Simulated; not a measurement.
# NbRu2N3: a trial structure relaxed

Where does this trial cell of NbRu2N3 go when cell and atoms are let free?

Program: an electronic-structure code. Level of theory: DFT PBE, scalar-relativistic, plane waves, PAW. These are calculated values, not measurements.

### 1 Starting point

The structure is orthorhombic, space group Cmmm (No. 65). The conventional cell has a = 4.344 Å, b = 9.339 Å, c = 3.409 Å, α = 90.00°, β = 90.00°, γ = 90.00°. Nb (site symmetry mmm) has 6 N at 2.17 Å in its first shell of neighbours. Ru (site symmetry m2m) has 5 N at 1.84 to 2.26 Å in its first shell of neighbours. N (site symmetry mmm) has 2 Nb at 2.17 Å and 4 Ru at 2.26 Å in its first shell of neighbours. Around N (site symmetry m2m) lie 3 Ru at 1.84 to 2.18 Å and 2 Nb at 2.17 Å.

As a file:

```cif
data_structure
_symmetry_space_group_name_H-M 'Cmmm'
_symmetry_Int_Tables_number 65
_cell_length_a 4.3440
_cell_length_b 9.3394
_cell_length_c 3.4089
_cell_angle_alpha 90.000
_cell_angle_beta 90.000
_cell_angle_gamma 90.000
_cell_volume 138.30
loop_
_atom_site_label
_atom_site_type_symbol
_atom_site_symmetry_multiplicity
_atom_site_Wyckoff_symbol
_atom_site_fract_x
_atom_site_fract_y
_atom_site_fract_z
_atom_site_occupancy
Nb1 Nb 2 a 0.00000 0.00000 0.00000 1
Ru1 Ru 4 j 0.50000 0.15950 0.50000 1
N1 N 2 b 0.50000 0.00000 0.00000 1
N2 N 4 j 0.50000 0.35690 0.50000 1
```

Recipe of the guess: species swapped into a database cell of Li2PrO3 (Cmmm, No. 65), with Ru on the Li sites, Nb on the Pr sites and N on the O sites. Its size is a rough estimate.

### 2 Probe: one point on a coarse mesh

input.yaml reads:

```yaml
crystal:
  lattice:
    - [2.17201435, -4.66970881, 0.0]
    - [2.17201435, 4.66970881, 0.0]
    - [0.0, 0.0, 3.40888698]
  atoms:
    - { symbol: Nb, position: [0.0, 0.0, 0.0] }
    - { symbol: Ru, position: [0.3405, 0.6595, 0.5], spin: 1.0 }
    - { symbol: Ru, position: [0.6595, 0.3405, 0.5], spin: 1.0 }
    - { symbol: "N", position: [0.5, 0.5, 0.0] }
    - { symbol: "N", position: [0.14310001, 0.85689999, 0.5] }
    - { symbol: "N", position: [0.85689999, 0.14310001, 0.5] }
basis:
  ecutwfc: 420
kpoints:
  mp_grid: { grid: [4, 4, 6] }
hamiltonian:
  xc: pbe
scf:
  occupations: { method: gaussian, width: 0.1 }
  lower_state_search: "off"
output:
  forces: true
  stress: true
  eigenvalues: true
  populations: true
magnetization:
  spin_polarized: true
```

Command:

```console
$ dft run input.yaml --threads 1 --pin off --max-ram 2560MiB --backend cpu --events-out ev --progress --plain --runs-dir out
```

What it wrote, cut to the lines that bear on the results:

```text
Warning: RAYON_NUM_THREADS=1 ignored (pool sized by the plan → 1); use --threads N
[...]
Pseudopotentials: kind: paw
Pseudopotential: Nb, paw, valence charge 13, recommended cutoff 420 eV (normal), Nb.paw
Pseudopotential: Ru, paw, valence charge 16, recommended cutoff 420 eV (normal), Ru.paw
Pseudopotential: N, paw, valence charge 5, recommended cutoff 420 eV (normal), N.paw
Functional definition: PBE
[...]
Crystal: 6 atoms, lattice volume = 69.150 Å³
Basis set: ecut = 420 eV, 1383 PW (Γ), exchange–correlation on 72×72×48 points (8 copies of the dense FFT grid, shifted against one another)
Bands: 38, of which v1, the nominal top of the filled ones, is band 30 counted from 1 (29 counted from 0)
Symmetry: 8 space group operations
Space group: Cmmm (ITA 65), of the structure as read, at distance tolerance 4.1e-5 Å
[...]
WARN: the starting moments were not kept: the SCF closed with an absolute magnetisation of 2.0e-5 μB, where they sum to 2 μB in size (2 sites). That is at most 0.1 of that sum. Measured as dr2_m measures the in/out step, that magnetisation stands 6.5e-11 eV from none, at or under the [...]
--- Forces (eV/Å), atoms counted from 1 ---
  atom   1  Nb     0.00000000     0.00000000     0.00000000
  atom   2  Ru     0.00000000    -1.83115905    -0.00000000
  atom   3  Ru     0.00000000     1.83115905     0.00000000
  atom   4  N     -0.00000000     0.00000000     0.00000000
  atom   5  N      0.00000000     2.36620684     0.00000000
  atom   6  N      0.00000000    -2.36620684    -0.00000000
[...]
--- Stress (GPa, compression-positive) ---
       -2.295633      -0.000000      -0.000000
       -0.000000      18.355700       0.000000
       -0.000000       0.000000     -13.646245
  P = ⅓ Tr σ = 0.8046 GPa (8.046 kbar)
--- Band table (eV; the first three rows and the last of 56) ---
[...]
--- Löwdin populations: 6 sites ---
  site symbol       q [e]    m [muB]
     0     Nb     12.0786    -0.0000
     1     Ru     15.4121     0.0000
     2     Ru     15.4121     0.0000
     3      N      5.6831     0.0000
     4      N      5.5949    -0.0000
     5      N      5.5949    -0.0000
  spilling = 0.003738 (of n_electrons = 60.000000)
```

Run time: 34 s. Hardware: 1 thread of Intel Xeon at 2.50GHz (Skylake/Cascade Lake), shared host; peak memory 0.45 GiB.

Per atom:

| atom | Löwdin electrons |
| --- | --- |
| Nb1 | 12.08 |
| Ru2 | 15.41 |
| Ru3 | 15.41 |
| N4 | 5.68 |
| N5 | 5.59 |
| N6 | 5.59 |

The Löwdin counts miss 0.22 of the 60 electrons, which the atomic orbitals do not span, so they are no charges.

The probe gives pressure 0.8 GPa, largest force 2.37 eV/Å, gap on this mesh none (metal). A cheap, loose relaxation comes first.

### 3 Rough relaxation on the coarse mesh

Edit input.yaml of step 2 so:

```diff
@@ -28 +28,6 @@
   spin_polarized: true
+relax:
+  adjacent_minimum: "off"
+  f_tol: 0.04
+  max_steps: 70
+  cell: { stress_tol: 0.4 }
```

Command:

```console
$ dft run input.yaml --threads 1 --pin off --max-ram 2560MiB --backend cpu --events-out ev --progress --plain --runs-dir out
```

What it wrote:

```text
Warning: RAYON_NUM_THREADS=1 ignored (pool sized by the plan → 1); use --threads N
Engine: dft, x86_64-unknown-linux-gnu
[... 5 set-up lines as earlier in the session ...]
  parameter kappa = 0.804
  parameter beta = 0.06672455060314922
  exchange = pbe_x(kappa = kappa, mu = beta*pi^2/3)
  correlation = pbe_c(beta = beta)
Crystal: 6 atoms, lattice volume = 69.150 Å³
Basis set: ecut = 420 eV, 1383 PW (Γ), exchange–correlation on 72×72×48 points (8 copies of the dense FFT grid, shifted against one another)
Bands: 38, of which v1, the nominal top of the filled ones, is band 30 counted from 1 (29 counted from 0)
[... 2 set-up lines as earlier in the session ...]
Magnetic group: BNS 65.481 (UNI 579), of the structure as read, at distance tolerance 4.1e-5 Å
k-points: 28 of 96
Non-local potential: Nb, projectors of the file, l = 0: 3, l = 1: 2, l = 2: 2, l = 3: 1
Non-local potential: Ru, projectors of the file, l = 0: 3, l = 1: 2, l = 2: 2, l = 3: 1
Non-local potential: N, projectors of the file, l = 0: 2, l = 1: 2, l = 2: 1
PAW form: soft (Blöchl's): semilocal exchange-correlation on the pseudo side does not see the compensation charge
PAW one-centre angular grid: Nb, 590 points (default); XC on 64 Gauss nodes
PAW one-centre angular grid: Ru, 590 points (default); XC on 64 Gauss nodes
PAW one-centre angular grid: N, 110 points (default); XC on 64 Gauss nodes
Initial density: superposition of atomic densities (chi_scale 0.1, normalization cell, long waves kept (reshape's long-wave potential 0.02 eV rms))
Starting moments: Σ|m| = 2 μB on 2 of 6 sites
Initial wavefunctions: pseudopotential atomic-orbital guess
Functional: x = pbe(κ = 0.804, μ = 0.2195149727645171), c = pbe(β = 0.06672455060314922)
SCF iter   1: F=—  HF=-17466.345538 eV  |F-HF|=—  |Δ(HF+E_count)|=         —  Δρ=1.21e-1 (↑1.21e-1 ↓9.45e-2)  dr2=6.13e1  dr2_m=2.57e-1  M=1.383 μB ∫|m|=1.491 μB  β_m=0.30  ethr=3.10e-3  ⟨swp⟩=5.5  Hψ=7363  notcnv=0
preconditioner: auto → Kerker (q_TF=auto, 2.665 Å⁻¹)  [metal: Δε(μ)=0.029 eV  Ē_g=8.690 eV  σ=0.100 eV  W_gap=0.16  n_scr=24 (ndim 8)  ℏωp=26.8 eV  f_vac=0.000  D(μ)=6.29/eV (n_scr^D=80)]
spin=Collinear: Kerker preconditioning applied to the charge; magnetization (m = ρ↑ − ρ↓) channel mixes plain (no charge-response kernel on spin).
SCF iter   2: F=—  HF=-17460.663735 eV  |F-HF|=—  |Δ(HF+E_count)|=    5.68e0  Δρ=4.39e-2 (↑4.34e-2 ↓4.39e-2)  dr2=3.50e0  dr2_m=2.93e-1  M=0.771 μB ∫|m|=0.899 μB  β_m=0.30  ethr=3.10e-3  ⟨swp⟩=3.0  Hψ=4725  notcnv=0  defer=78
SCF iter   3: F=—  HF=-17460.206765 eV  |F-HF|=—  |Δ(HF+E_count)|=   4.57e-1  Δρ=3.09e-2 (↑2.93e-2 ↓3.09e-2)  dr2=1.09e0  dr2_m=1.95e-1  M=0.615 μB ∫|m|=0.769 μB  β_m=0.30  ethr=3.10e-3  ⟨swp⟩=2.0  Hψ=2882  notcnv=0  defer=88
SCF iter   4: F=—  HF=-17460.053189 eV  |F-HF|=—  |Δ(HF+E_count)|=   1.54e-1  Δρ=1.87e-2 (↑1.77e-2 ↓1.87e-2)  dr2=2.23e-1  dr2_m=1.21e-1  M=0.545 μB ∫|m|=0.682 μB  β_m=0.30  ethr=1.81e-3  ⟨swp⟩=2.0  Hψ=3181  notcnv=0  defer=90
SCF iter   5: F=—  HF=-17460.033753 eV  |F-HF|=—  |Δ(HF+E_count)|=   1.94e-2  Δρ=1.17e-2 (↑1.15e-2 ↓1.17e-2)  dr2=2.63e-2  dr2_m=8.01e-2  M=0.470 μB ∫|m|=0.597 μB  β_m=0.30  ethr=3.71e-4  ⟨swp⟩=2.2  Hψ=3547  notcnv=0  defer=91
SCF iter   6: F=—  HF=-17460.044130 eV  |F-HF|=—  |Δ(HF+E_count)|=   1.04e-2  Δρ=9.65e-3 (↑9.40e-3 ↓9.65e-3)  dr2=1.01e-2  dr2_m=5.49e-2  M=0.402 μB ∫|m|=0.519 μB  β_m=0.30  ethr=4.38e-5  ⟨swp⟩=1.8  Hψ=2646  notcnv=0  defer=91
SCF iter   7: F=—  HF=-17460.052496 eV  |F-HF|=—  |Δ(HF+E_count)|=   8.37e-3  Δρ=7.85e-3 (↑7.81e-3 ↓7.85e-3)  dr2=1.37e-3  dr2_m=3.84e-2  M=0.342 μB ∫|m|=0.448 μB  β_m=0.30  ethr=1.68e-5  ⟨swp⟩=2.0  Hψ=2883  notcnv=0  defer=91
Mixer restart at iter 7: flushing history
spin-set hold released at iteration 7 (site moments contracting): the magnetisation degrees of freedom join the quasi-Newton model from the next iteration; the mixer history was flushed
SCF iter   8: F=—  HF=-17460.059089 eV  |F-HF|=—  |Δ(HF+E_count)|=   6.59e-3  Δρ=6.52e-3 (↑6.49e-3 ↓6.52e-3)  dr2=9.01e-4  dr2_m=2.66e-2  M=0.296 μB ∫|m|=0.392 μB  β_m=0.45  ethr=2.28e-6  ⟨swp⟩=2.0  Hψ=2637  notcnv=0  defer=91
SCF iter   9: F=—  HF=-17460.073497 eV  |F-HF|=—  |Δ(HF+E_count)|=   1.44e-2  Δρ=2.37e-3 (↑2.36e-3 ↓2.37e-3)  dr2=2.91e-4  dr2_m=3.50e-3  M=0.134 μB ∫|m|=0.184 μB  β_m=0.70  ethr=1.50e-6  ⟨swp⟩=2.1  Hψ=3762  notcnv=0  defer=91
SCF iter  10: F=—  HF=-17460.076392 eV  |F-HF|=—  |Δ(HF+E_count)|=   2.89e-3  Δρ=5.78e-4 (↑5.78e-4 ↓5.22e-4)  dr2=7.51e-5  dr2_m=1.72e-4  M=0.035 μB ∫|m|=0.053 μB  β_m=0.85  ethr=4.84e-7  ⟨swp⟩=2.2  Hψ=3801  notcnv=0  defer=91
SCF iter  11: F=—  HF=-17460.076652 eV  |F-HF|=—  |Δ(HF+E_count)|=   2.60e-4  Δρ=2.31e-4 (↑1.72e-4 ↓2.31e-4)  dr2=3.80e-5  dr2_m=1.73e-5  M=0.009 μB ∫|m|=0.014 μB  β_m=0.89  ethr=1.25e-7  ⟨swp⟩=2.0  Hψ=3772  notcnv=0  defer=92
SCF iter  12: F=—  HF=-17460.076864 eV  |F-HF|=—  |Δ(HF+E_count)|=   2.12e-4  Δρ=7.09e-5 (↑7.09e-5 ↓6.17e-5)  dr2=4.09e-6  dr2_m=1.99e-6  M=0.000 μB ∫|m|=0.003 μB  β_m=0.95  ethr=6.33e-8  ⟨swp⟩=2.0  Hψ=3335  notcnv=0  defer=92
SCF iter  13: F=—  HF=-17460.076866 eV  |F-HF|=—  |Δ(HF+E_count)|=   2.34e-6  Δρ=4.68e-5 (↑4.68e-5 ↓4.33e-5)  dr2=6.65e-6  dr2_m=3.34e-7  M=0.000 μB ∫|m|=0.001 μB  β_m=0.95  ethr=6.82e-9  ⟨swp⟩=2.0  Hψ=3532  notcnv=0  defer=92
SCF iter  14: F=—  HF=-17460.076865 eV  |F-HF|=—  |Δ(HF+E_count)|=   3.90e-7  Δρ=1.21e-5 (↑1.14e-5 ↓1.21e-5)  dr2=2.36e-7  dr2_m=4.44e-8  M=0.000 μB ∫|m|=0.000 μB  β_m=0.92  ethr=6.82e-9  ⟨swp⟩=2.1  Hψ=2778  notcnv=0  defer=92
iter 15 did not close the SCF: its close was put off for a magnetic moment that had not settled (scf_convergence_deferred on its scf_iter line)
SCF iter  15: F=-17460.076865 eV  HF=-17460.076866 eV  |F-HF|=2.84e-8  |Δ(HF+E_count)|=   2.45e-8  Δρ=5.46e-6 (↑5.46e-6 ↓4.26e-6)  dr2=4.05e-8  dr2_m=7.55e-9  M=0.000 μB ∫|m|=0.000 μB  β_m=0.90  ethr=1.67e-10  ⟨swp⟩=9.9  Hψ=8349  notcnv=0
iter 16 did not close the SCF: its close was put off for a magnetic moment that had not settled (scf_convergence_deferred on its scf_iter line)
SCF iter  16: F=-17460.076866 eV  HF=-17460.076866 eV  |F-HF|=4.26e-10  |Δ(HF+E_count)|=   4.35e-9  Δρ=1.34e-6 (↑1.18e-6 ↓1.34e-6)  dr2=1.79e-9  dr2_m=5.98e-10  M=-0.000 μB ∫|m|=0.000 μB  β_m=0.94  ethr=6.75e-11  ⟨swp⟩=2.0  Hψ=6265  notcnv=0
SCF iter  17: F=-17460.076866 eV  HF=-17460.076866 eV  |F-HF|=1.09e-10  |Δ(HF+E_count)|=  6.80e-10  Δρ=4.10e-7 (↑4.10e-7 ↓3.47e-7)  dr2=3.17e-10  dr2_m=5.90e-11  M=0.000 μB ∫|m|=0.000 μB  ethr=2.98e-12  ⟨swp⟩=1.0  Hψ=5718  notcnv=0
WARN: the starting moments were not kept: the SCF closed with an absolute magnetisation of 2.0e-5 μB, where they sum to 2 μB in size (2 sites). That is at most 0.1 of that sum. Measured as dr2_m measures the in/out step, that magnetisation stands 6.5e-11 eV from none, at or under the dr2_threshold of 1.0e-7 eV: it is no larger than a step whose dr2_m would equal this threshold. The system may hold no moment; this SCF shows only that its start led to no more than that. To try another start: raise the starting moments (crystal.atoms[].spin, magnetization.per_species, magnetization.initial_magnetization, or on a non-collinear deck that types none of these the spinor_matrix: blocks that start its atoms; where the total moment is fixed, keep their sum and leave initial_magnetization as it is; typed ones take the place of any that the run laid by itself, positive ones on a crystal's lanthanoids without a Hubbard term where scf.initial_density.shell_occupations: [] is typed) or, if the notice of its spin-set hold's release reads "site moments contracting" or "site moments show no strong build", lengthen the hold (scf.mixing.spin_hold: { on: { confirm: 4 } }). Each may lead to a state that holds a moment. A second SCF, from the converged charge density, with the starting moments and any scf.initial_density.shell_occupations laid on it anew, would have followed, and was not run: the deck does not ask for one (magnetization.retry_lost_moments is false, the default). To let it run, set magnetization.retry_lost_moments: true and run the deck again, where that key's refused combinations let it; where memory then withholds it, that run's warning says so.
SCF 1 converged in 17 iterations: F = -17460.076866 eV  dr2 = 3.17e-10
relax step   1: F+E_penalty+E_count = -17460.07686553 eV  Δ(F+E_penalty+E_count) = +0.000e0 eV  max|allowed force component| = 2.366e0 eV/Å  Δτ_max = 0.0000 Å  P = +0.805 GPa  Ω = 69.150 Å³  (17 SCF iters, dr2 threshold 1.00e-7 eV, accepted)
[... from here on, the SCF cycles and remarks between the steps are left out ...]
relax step   2: F+E_penalty+E_count = -17460.48599956 eV  Δ(F+E_penalty+E_count) = -4.091e-1 eV  max|allowed force component| = 1.190e0 eV/Å  Δτ_max = 0.0177 Å  P = +1.390 GPa  Ω = 67.772 Å³  energy of the carried Pulay correction = +3.580e-3 eV  (9 SCF iters, dr2 threshold 6.00e-7 eV, accepted)
relax step   3: F+E_penalty+E_count = -17460.66696030 eV  Δ(F+E_penalty+E_count) = -1.810e-1 eV  max|allowed force component| = 1.606e-1 eV/Å  Δτ_max = 0.0175 Å  P = +1.029 GPa  Ω = 66.562 Å³  energy of the carried Pulay correction = +6.783e-3 eV  (12 SCF iters, dr2 threshold 6.00e-7 eV, accepted)
relax step   4: F+E_penalty+E_count = -17460.67360504 eV  Δ(F+E_penalty+E_count) = -6.645e-3 eV  max|allowed force component| = 9.769e-2 eV/Å  Δτ_max = 0.0037 Å  P = -0.643 GPa  Ω = 66.783 Å³  energy of the carried Pulay correction = +6.195e-3 eV  (10 SCF iters, dr2 threshold 6.00e-7 eV, accepted)
relax step   5: F+E_penalty+E_count = -17460.67704175 eV  Δ(F+E_penalty+E_count) = -3.437e-3 eV  max|allowed force component| = 7.429e-2 eV/Å  Δτ_max = 0.0047 Å  P = +0.212 GPa  Ω = 66.468 Å³  energy of the carried Pulay correction = +7.034e-3 eV  (9 SCF iters, dr2 threshold 6.00e-7 eV, accepted)
relax step   6: F+E_penalty+E_count = -17460.67761159 eV  Δ(F+E_penalty+E_count) = -5.698e-4 eV  max|allowed force component| = 1.535e-2 eV/Å  Δτ_max = 0.0070 Å  P = -0.047 GPa  Ω = 66.556 Å³  energy of the carried Pulay correction = +6.800e-3 eV  (8 SCF iters, dr2 threshold 5.69e-7 eV, accepted)
relax step   7: F+E_penalty+E_count = -17460.68839971 eV  Δ(F+E_penalty+E_count) = -1.079e-2 eV  max|allowed force component| = 1.599e-2 eV/Å  Δτ_max = 0.0000 Å  P = +0.144 GPa  Ω = 66.556 Å³  stress off target by 7.03e-1 GPa  SCF on the basis re-selected at this cell (its energy is not comparable with the rows above)  (6 SCF iters)
relax step   8: F+E_penalty+E_count = -17460.68900624 eV  Δ(F+E_penalty+E_count) = -6.065e-4 eV  max|allowed force component| = 8.527e-3 eV/Å  Δτ_max = 0.0035 Å  P = +0.063 GPa  Ω = 66.514 Å³  energy of the carried Pulay correction = +1.025e-4 eV  (7 SCF iters, dr2 threshold 6.00e-7 eV, accepted)
relax step   9: F+E_penalty+E_count = -17460.68893011 eV  Δ(F+E_penalty+E_count) = +7.613e-5 eV  max|allowed force component| = 8.508e-3 eV/Å  Δτ_max = 0.0000 Å  P = +0.060 GPa  Ω = 66.514 Å³  stress off target by 1.95e-1 GPa  SCF on the basis re-selected at this cell (its energy is not comparable with the rows above)  (4 SCF iters)
basis re-selected at this cell: Δ(F+E_penalty+E_count) = +7.613e-5 eV, ΔP = -0.002 GPa vs the last step (what re-selecting the basis moved, of the pressure what is left beyond the Pulay correction that the steps carried, after the strain that the cell walked since its last selection, with what the two solves' SCF thresholds leave and, on support functions, any second-order correction that the steps lacked; it is no measure of the basis error at this ecutwfc). This SCF's stress stands 1.95e-1 GPa from its target on what of the cell is left free (relax.cell.stress_tol is 4.00e-1 GPa) and its largest allowed force component is 8.51e-3 eV/Å (relax.f_tol is 4.00e-2 eV/Å): within both
SCF converged after 4 iterations
Magnetization: -0.0000 μB (30.0000 up, 30.0000 down)
Absolute magnetization: 0.0000 μB (∫|ρ↑−ρ↓|, with the PAW one-centre terms)
Spin contamination: 0.0000 ħ² per cell (⟨S²⟩ above its minimum at these occupations)
Per-site moments (μB) at R_I (Å): [(2.588521425729837e-7, 0.8678977162973547), (-6.231753505533344e-7, 0.8190608671160533), (-6.231753506769823e-7, 0.8190608671160533), (-1.913276896975268e-7, 0.889809753622044), (-7.864048653848526e-8, 0.8190608671160533), (-7.864048652431711e-8, 0.8190608671160533)]
Free energy (F): -17460.688930 eV
Harris-Foulkes:  -17460.688930 eV  (|F-HF|=6.88e-10)
Internal energy: -17460.671332 eV  (E = F + TS)
E sigma→0 (E₀):  -17460.680131 eV
Entropy (-TS):   -0.017598 eV (-2.933 meV/atom)
Fermi energy:    18.156056 eV
--- Per-component energies (eV) ---
  E_band       = -247.858070
  E_kinetic    = 1813.440132
  E_local      = -4195.871783  (includes V_loc(G=0)·N_el)
  E_nonlocal   = 945.992842
  E_hartree    = 1357.188233
  E_xc         = -734.649713
  E_vxc        = -917.675207  (∫ρ·V_xc dr)
  E_paw        = -10376.621251  (= ΣΔE_a)
  E_vpaw       = -608.121036  (= ΣTr[D̂ρ^β])
  E_aug_tail   = -0.000101  (compensation charges beyond the density's cutoff)
  E_ewald      = -6270.149691
  E_smearing   = -0.017598  (= −TS)
  E_closure    = 0.000000  (closes the sum)
  Σ components = -17460.688930   (vs F -17460.688930, Δ=0.00e0)
--- Forces (eV/Å), atoms counted from 1 ---
  atom   1  Nb    -0.00000000     0.00000000     0.00000000
  atom   2  Ru     0.00000000    -0.00484605    -0.00000000
  atom   3  Ru    -0.00000000     0.00484605     0.00000000
  atom   4  N      0.00000000     0.00000000     0.00000000
  atom   5  N     -0.00000000    -0.00850821     0.00000000
  atom   6  N      0.00000000     0.00850821    -0.00000000
  max |Σ_I F_I| component: 1.73e-18 eV/Å
--- Stress (GPa, compression-positive) ---
       -0.007470      -0.000000      -0.000000
       -0.000000      -0.006953       0.000000
       -0.000000       0.000000       0.195072
  P = ⅓ Tr σ = 0.0602 GPa (0.602 kbar)
--- Band table (eV; the first three rows and the last of 56) ---
  k-point 0 ↑: bands = ["-55.1187", "-55.0811", "-38.0779", "-25.5513", "-25.3806", "-25.2412", "-25.0426", "-24.7668", "-24.7284", "-14.3113", "-14.1704", "-13.9562", "1.1252", "2.4149", "2.8495", "10.8245", "11.9594", "12.0563", "12.5498", "12.8697", "13.1261", "13.4571", "13.8701", "14.2211", "15.4006", "15.5883", "16.4465", "16.4721", "16.7283", "17.4226", "17.9497", "18.5066", "19.1259", "19.4856", "19.8702", "20.0593", "20.1604", "21.4263"]
[... 3 lines left out ...]
--- Relaxed structure (7 steps of the walk, 7 accepted, 2 SCFs on fresh bases) ---
  F+E_penalty+E_count = -17460.68893011 eV   max|allowed force component| = 8.508e-3 eV/Å   (the final SCF, on the basis selected at the relaxed cell)
  cell:  # Å, volume = 66.5141 Å³
    - [2.157114554235258, -5.073909039566713, 5.7229412983018455e-18]
    - [2.157114554235258, 5.073909039566713, -5.722941298301838e-18]
    - [5.7582505736572405e-33, -4.177746594671596e-18, 3.0385612594518387]
  atoms:
    - { symbol: Nb, position: [-7.739256104961146e-21, 7.739256104961182e-21, -2.3540551941717594e-35] }
    - { symbol: Ru, position: [0.3391010779389564, 0.6608989220610436, 0.49999999999999994] }
    - { symbol: Ru, position: [0.6608989220610436, 0.3391010779389564, 0.49999999999999994] }
    - { symbol: N, position: [0.5, 0.5, -1.5306860783078387e-35] }
    - { symbol: N, position: [0.1434331928216186, 0.8565668071783814, 0.49999999999999994] }
    - { symbol: N, position: [0.8565668071783814, 0.1434331928216186, 0.49999999999999994] }
--- Löwdin populations: 6 sites ---
  site symbol       q [e]    m [muB]
     0     Nb     12.1006     0.0000
     1     Ru     15.3901    -0.0000
     2     Ru     15.3901    -0.0000
     3      N      5.6761    -0.0000
     4      N      5.6132    -0.0000
     5      N      5.6132    -0.0000
  spilling = 0.003611 (of n_electrons = 60.000000)
```

Run time: 3.5 min. Hardware: 1 thread of Intel Xeon at 2.50GHz (Skylake/Cascade Lake), shared host; peak memory 0.48 GiB.

Step by step:

```csv
step,energy from step 1 (eV/cell),largest force component (eV/Å),pressure (GPa),volume (Å³)
1,0.0000,2.3662,0.80,69.15
2,-0.4091,1.1897,1.39,67.77
3,-0.5901,0.1606,1.03,66.56
4,-0.5967,0.0977,-0.64,66.78
5,-0.6002,0.0743,0.21,66.47
6,-0.6007,0.0154,-0.05,66.56
7,-0.6115,0.0160,0.14,66.56
8,-0.6121,0.0085,0.06,66.51
9,-0.6121,0.0085,0.06,66.51
```

Step 1 is the start. Steps 7, 9 each repeat the geometry before them on a plane-wave basis chosen anew, so the energy can jump there without any move.

Lengths and angles in the start's conventional setting:

|  | before | after | change |
| --- | --- | --- | --- |
| a (Å) | 4.344 | 4.314 | -0.7 % |
| b (Å) | 9.339 | 10.148 | +8.7 % |
| c (Å) | 3.409 | 3.039 | -10.9 % |
| volume (Å³/atom) | 11.53 | 11.09 | -3.8 % |
| shortest distance (Å) | 1.844 | 1.986 | +7.7 % |
| space group (0.01 Å) | Cmmm | Cmmm | same |

Forces and stress were held to the start's 8 operations: a distortion of lower symmetry was not tested.

Per atom:

| atom | Löwdin electrons |
| --- | --- |
| Nb1 | 12.10 |
| Ru2 | 15.39 |
| Ru3 | 15.39 |
| N4 | 5.68 |
| N5 | 5.61 |
| N6 | 5.61 |

The Löwdin counts miss 0.22 of the 60 electrons, which the atomic orbitals do not span, so they are no charges.

[end of part 1 of 2]
